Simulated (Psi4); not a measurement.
# UHF/CBS (density fitting, extrapolation scf/aug-cc-pv[tq]z) run of TiH3 (SMILES [H][Ti]([H])[H])

Aim: the energy change on altering one bond length of TiH3 at UHF/CBS (density fitting, extrapolation scf/aug-cc-pv[tq]z), from 2 runs. 

Program for the calculation: Psi4 1.11.

1 further run of the same task is left out (set aside as unsound or not needed).

## 1. The system as given

The species is TiH3 (4 atoms), meant as a doublet with charge 0. SMILES: `[H][Ti]([H])[H]`. Geometry: a GFN2-xTB relaxation, a rough one for these elements and not checked as a minimum.

Bond lengths: Ti1–H2 1.695 Å, Ti1–H3 1.695 Å, Ti1–H4 1.695 Å. Angles: H2–Ti1–H3 120.0°, H2–Ti1–H4 120.0°, H3–Ti1–H4 120.0°.

## 2. The energy at UHF/CBS (density fitting, extrapolation scf/aug-cc-pv[tq]z)

File job.dat:

```
memory 1.6 GB

molecule {
  0 2
  Ti    -0.00024566     0.00013228     0.00026456
  H      3.20232989    -0.05287454     0.02449085
  H     -1.55549026     2.80032845    -0.03318359
  H     -1.64661286    -2.74758620     0.00842818
  units bohr
}

set reference uhf

e_tot, wfn = energy("scf/aug-cc-pv[tq]z", return_wfn=True)
print_variables()
```

Started as:

```sh
psi4 -n 1 job.dat job.out
```

job.out:

```text
Psi4 1.11 release

  //>>>>>>>>>>>>>>>>>>>>>>>>>>>>>>>>>>>//
  //          CBS Computations         //
  //<<<<<<<<<<<<<<<<<<<<<<<<<<<<<<<<<<<//

    -----------------------------------------------------------------------
                               Psi4 1.11 release

    h
    h
    h

    -----------------------------------------------------------------------

    Memory:     1.5 GiB
    Threads:    1
                ecpint, einsums, f̶o̶r̶t̶e̶, gauxc, gcp, g̶d̶m̶a̶, geometric, g̶p̶u̶_̶d̶f̶c̶c̶,
                i̶n̶t̶e̶g̶r̶a̶t̶o̶r̶x̶x̶, i̶p̶i̶, libefp, m̶d̶i̶, m̶p̶2̶d̶, m̶r̶c̶c̶, ooo,
                o̶p̶e̶n̶f̶e̶r̶m̶i̶o̶n̶p̶s̶i̶4̶, pcmsolver, p̶s̶i̶4̶f̶o̶c̶k̶c̶i̶, p̶s̶i̶x̶a̶s̶,
                p̶y̶e̶i̶n̶s̶u̶m̶s̶, r̶e̶s̶p̶, s̶i̶m̶i̶n̶t̶, s̶n̶s̶m̶p̶2̶,
                v̶2̶r̶d̶m̶_̶c̶a̶s̶s̶c̶f̶

   => Loading Basis Set <=

    Name: AUG-CC-PVQZ
    Role: ORBITAL
    Keyword: BASIS

         ---------------------------------------------------------
                                   SCF
                              UHF Reference
                        1 Threads,   1525 MiB Core
         ---------------------------------------------------------

  ==> Geometry <==

    Molecular point group: c1
    Full point group: C1

    Geometry (in Bohr), charge = 0, multiplicity = 2:

       Center              X                  Y                   Z               Mass
    ------------   -----------------  -----------------  -----------------  -----------------
         TI          -0.000019055609     0.000010462147     0.000020923899    47.947941980000
         H            3.202556494391    -0.052996357853     0.024247213899     1.007825032230
         H           -1.555263655609     2.800206632147    -0.033427226101     1.007825032230
         H           -1.646386255609    -2.747708017853     0.008184543899     1.007825032230

  Running in c1 symmetry.

  Rotational constants: A =      3.88218  B =      3.87993  C =      1.94053 [cm^-1]
  Rotational constants: A = 116384.90800  B = 116317.51539  C =  58175.60233 [MHz]
  Nuclear repulsion =   21.145131898023465

  Charge       = 0
  Multiplicity = 2
  Electrons    = 25
  Nalpha       = 13
  Nbeta        = 12

  ==> Algorithm <==

  SCF Algorithm Type is DF.
  DIIS enabled.
  MOM disabled.
  Fractional occupation disabled.
  Guess Type is SAD.
  Energy threshold   = 1.00e-06
  Density threshold  = 1.00e-06
  Integral threshold = 1.00e-12

  ==> Primary Basis <==

  Basis Set: AUG-CC-PVQZ
    Blend: AUG-CC-PVQZ
    Number of shells: 74
    Number of basis functions: 278
    Number of Cartesian functions: 361
    Spherical Harmonics?: true
    Max angular momentum: 5

   => Loading Basis Set <=

    Name: (AUG-CC-PVQZ AUX)
    Role: JKFIT
    Keyword: DF_BASIS_SCF

  ==> Integral Setup <==

  DFHelper Memory: AOs need 0.307 GiB; user supplied 1.118 GiB.
  SCF_SUBTYPE=INCORE selected. In-core MEM_DF algorithm will be used.
  Using in-core AOs.

  ==> MemDFJK: Density-Fitted J/K Matrices <==

    J tasked:                   Yes
    K tasked:                   Yes
    wK tasked:                   No
    Memory [MiB]:              1144
    Algorithm:                 Core
    Schwarz Cutoff:           1E-12
    Mask sparsity (%):       0.3959
    Fitting Condition:        1E-10

   => Auxiliary Basis Set <=

  Basis Set: (AUG-CC-PVQZ AUX)
    Blend: AUG-CC-PVQZ-JKFIT + DEF2-UNIVERSAL-JKFIT
    Number of shells: 112
    Number of basis functions: 492
    Number of Cartesian functions: 680
    Spherical Harmonics?: true
    Max angular momentum: 6

  Minimum eigenvalue in the overlap matrix is 1.3905547889E-05.
  Reciprocal condition number of the overlap matrix is 1.5429873384E-06.
    Using symmetric orthogonalization.

  ==> Pre-Iterations <==

  SCF Guess: Superposition of Atomic Densities via on-the-fly atomic UHF (no occupation information).

   -------------------------
    Irrep   Nso     Nmo
   -------------------------
     A        278     278
   -------------------------
    Total     278     278
   -------------------------

  ==> Iterations <==

                           Total Energy        Delta E     RMS |[F,P]|

   @DF-UHF iter SAD:  -849.21497230242790   -8.49215e+02   0.00000e+00
   @DF-UHF iter   1:  -850.04396911518211   -8.28997e-01   9.55860e-04 DIIS/ADIIS
   @DF-UHF iter   2:  -850.08132711086034   -3.73580e-02   5.73564e-04 DIIS/ADIIS
   @DF-UHF iter   3:  -850.09075268814945   -9.42558e-03   1.55486e-04 DIIS/ADIIS
   @DF-UHF iter   4:  -850.09304647841225   -2.29379e-03   5.33565e-05 DIIS
   @DF-UHF iter   5:  -850.09344867427615   -4.02196e-04   1.62637e-05 DIIS
   @DF-UHF iter   6:  -850.09350202141275   -5.33471e-05   8.02214e-06 DIIS
   @DF-UHF iter   7:  -850.09352078733730   -1.87659e-05   4.69732e-06 DIIS
   @DF-UHF iter   8:  -850.09352880688925   -8.01955e-06   2.23769e-06 DIIS
   @DF-UHF iter   9:  -850.09353039499820   -1.58811e-06   6.21374e-07 DIIS
   @DF-UHF iter  10:  -850.09353046911963   -7.41214e-08   2.03426e-07 DIIS
  Energy and wave function converged.

  ==> Post-Iterations <==

   @Spin Contamination Metric:   1.136975051E-02
   @S^2 Expected:                7.500000000E-01
   @S^2 Observed:                7.613697505E-01
   @S   Expected:                5.000000000E-01
   @S   Observed:                5.000000000E-01

    Orbital Energies [Eh]
    ---------------------

    Alpha Occupied:

       1A   -183.344447     2A    -21.527704     3A    -17.895002
       4A    -17.894659     5A    -17.893699     6A     -2.983596
       7A     -1.929798     8A     -1.924001     9A     -1.878315
      10A     -0.491355    11A     -0.457604    12A     -0.415592
      13A     -0.410346

    Alpha Virtual:

[... 22 lines left out ...]
    Final Occupation by Irrep:
[... 6 lines left out ...]
  @DF-UHF Final Energy:  -850.09353046911963
[... 3 lines left out ...]
    Nuclear Repulsion Energy =             21.1451318980234646
    One-Electron Energy =               -1205.2866534923191466
    Two-Electron Energy =                 334.0479911251761109
    Total Energy =                       -850.0935304691195142
[... 23 lines left out ...]
 Dipole X            :          0.0809307            0.0004874            0.0814180
 Dipole Y            :         -0.0432038           -0.0002676           -0.0434714
 Dipole Z            :          0.0020462           -0.0005351            0.0015110
[... 117 lines left out ...]
  Minimum eigenvalue in the overlap matrix is 3.9430061489E-05.
  Reciprocal condition number of the overlap matrix is 5.0358409304E-06.
    Using symmetric orthogonalization.

  ==> Pre-Iterations <==

  SCF Guess: Superposition of Atomic Densities via on-the-fly atomic UHF (no occupation information).

   -------------------------
    Irrep   Nso     Nmo
   -------------------------
     A        162     162
   -------------------------
    Total     162     162
   -------------------------

  ==> Iterations <==

                           Total Energy        Delta E     RMS |[F,P]|

   @DF-UHF iter SAD:  -849.21719705848147   -8.49217e+02   0.00000e+00
   @DF-UHF iter   1:  -850.04248898473725   -8.25292e-01   1.61977e-03 DIIS/ADIIS
   @DF-UHF iter   2:  -850.07960243505795   -3.71135e-02   9.44995e-04 DIIS/ADIIS
   @DF-UHF iter   3:  -850.08912502602936   -9.52259e-03   2.53678e-04 DIIS/ADIIS
   @DF-UHF iter   4:  -850.09137496390508   -2.24994e-03   8.62710e-05 DIIS
   @DF-UHF iter   5:  -850.09175779522900   -3.82831e-04   2.57215e-05 DIIS
   @DF-UHF iter   6:  -850.09180584301430   -4.80478e-05   1.33757e-05 DIIS
   @DF-UHF iter   7:  -850.09182450370804   -1.86607e-05   7.70569e-06 DIIS
   @DF-UHF iter   8:  -850.09183204700480   -7.54330e-06   3.49810e-06 DIIS
   @DF-UHF iter   9:  -850.09183332299835   -1.27599e-06   9.08036e-07 DIIS
   @DF-UHF iter  10:  -850.09183337900663   -5.60083e-08   3.27142e-07 DIIS
  Energy and wave function converged.

  ==> Post-Iterations <==

   @Spin Contamination Metric:   1.131284741E-02
   @S^2 Expected:                7.500000000E-01
   @S^2 Observed:                7.613128474E-01
   @S   Expected:                5.000000000E-01
   @S   Observed:                5.000000000E-01

    Orbital Energies [Eh]
    ---------------------

    Alpha Occupied:

       1A   -183.346417     2A    -21.529403     3A    -17.896869
       4A    -17.896351     5A    -17.895261     6A     -2.984057
       7A     -1.929950     8A     -1.924046     9A     -1.879105
      10A     -0.490308    11A     -0.457451    12A     -0.415553
      13A     -0.410281

    Alpha Virtual:

      14A      0.014809    15A      0.015147    16A      0.022714
      17A      0.022856    18A      0.039803    19A      0.048908
      20A      0.049199    21A      0.050504    22A      0.053924
[... 46 lines of this table left out ...]
     161A      5.535463   162A      5.544711

    Beta Occupied:

       1A   -183.346446     2A    -21.510628     3A    -17.891848
       4A    -17.871103     5A    -17.869062     6A     -2.913990
       7A     -1.860845     8A     -1.811110     9A     -1.799695
      10A     -0.459348    11A     -0.414063    12A     -0.405726

    Beta Virtual:

      13A      0.015811    14A      0.016081    15A      0.023453
      16A      0.023612    17A      0.043096    18A      0.050025
      19A      0.050182    20A      0.051420    21A      0.052602
[... 46 lines of this table left out ...]
     160A      5.331409   161A      5.536513   162A      5.548518

    Final Occupation by Irrep:
              A
    DOCC [    12 ]
    SOCC [     1 ]
    NA   [    13 ]
    NB   [    12 ]

  @DF-UHF Final Energy:  -850.09183337900663

   => Energetics <=

    Nuclear Repulsion Energy =             21.1451318980234646
    One-Electron Energy =               -1205.2649252211692783
    Two-Electron Energy =                 334.0279599441391838
    Total Energy =                       -850.0918333790066299

  UHF NO Occupations:
  HONO-2 :   11  A 1.9982753
  HONO-1 :   12  A 1.9971662
  HONO-0 :   13  A 1.0000000
  LUNO+0 :   14  A 0.0028338
  LUNO+1 :   15  A 0.0017247
  LUNO+2 :   16  A 0.0004599
  LUNO+3 :   17  A 0.0003066

Computation Completed

Properties will be evaluated at   0.000000,   0.000000,   0.000000 [a0]

Properties computed using the SCF density matrix

 Multipole Moments:

 ------------------------------------------------------------------------------------
     Multipole            Electronic (a.u.)      Nuclear  (a.u.)        Total (a.u.)
 ------------------------------------------------------------------------------------

 L = 1.  Multiply by 2.5417464519 to convert [e a0] to [Debye]
 Dipole X            :          0.0802086            0.0004874            0.0806960
 Dipole Y            :         -0.0436370           -0.0002676           -0.0439045
 Dipole Z            :          0.0020437           -0.0005351            0.0015086
 Magnitude           :                                                    0.0918789

 ------------------------------------------------------------------------------------

	total time  =         12 seconds =       0.20 minutes

    Psi4 run time: 0:00:12.04

  //>>>>>>>>>>>>>>>>>>>>>>>>>>>>>>>>>>>//
  //            CBS Results            //
  //<<<<<<<<<<<<<<<<<<<<<<<<<<<<<<<<<<<//

   ==> Components <==

  ---------------------------------------------------------------------------------------------------------
                          Method / Basis                      Rqd      Energy [Eh]   Variable
  ---------------------------------------------------------------------------------------------------------
                             scf / aug-cc-pvtz                 *     -850.09183338   SCF TOTAL ENERGY
                             scf / aug-cc-pvqz                 *     -850.09353047   SCF TOTAL ENERGY
  ---------------------------------------------------------------------------------------------------------

   ==> Stages <==

  ---------------------------------------------------------------------------------------------------------
      Stage               Method / Basis                       Wt      Energy [Eh]   Scheme
  ---------------------------------------------------------------------------------------------------------
        scf                  scf / aug-cc-pv[tq]z               1    -850.09394400   scf_xtpl_helgaker_2
  ---------------------------------------------------------------------------------------------------------

   ==> CBS <==

  ---------------------------------------------------------------------------------------------------------
      Stage               Method / Basis                               Energy [Eh]   Scheme
  ---------------------------------------------------------------------------------------------------------
        scf                  scf / aug-cc-pv[tq]z                    -850.09394400   scf_xtpl_helgaker_2
      total                  CBS                                     -850.09394400
  ---------------------------------------------------------------------------------------------------------

  Variable Map:
  ----------------------------------------------------------------------------
  "CBS CORRELATION ENERGY"     =>       0.000000000000
  "CBS NUMBER"                 =>       2.000000000000
  "CBS REFERENCE ENERGY"       =>    -850.093944002726
  "CBS TOTAL ENERGY"           =>    -850.093944002726
  "CURRENT CORRELATION ENERGY" =>       0.000000000000
  "CURRENT ENERGY"             =>    -850.093944002726
  "CURRENT REFERENCE ENERGY"   =>    -850.093944002726
  "NUCLEAR REPULSION ENERGY"   =>      21.145131898023

  Array Variable Map:
  ----------------------------------------------------------------------------
  "CBS DIPOLE"                 =>       0.081593957251 ... 0.001511637422 1 by 3
  "CURRENT DIPOLE"             =>       0.081593957251 ... 0.001511637422 1 by 3

    Psi4 run time: 0:00:49.40
```

Run time: 50 s. Hardware: 1 thread of Intel Xeon Platinum 8375C at 2.90GHz (Ice Lake), shared host; peak memory 1.3 GiB.

(Part 1 of 2 ends here.)
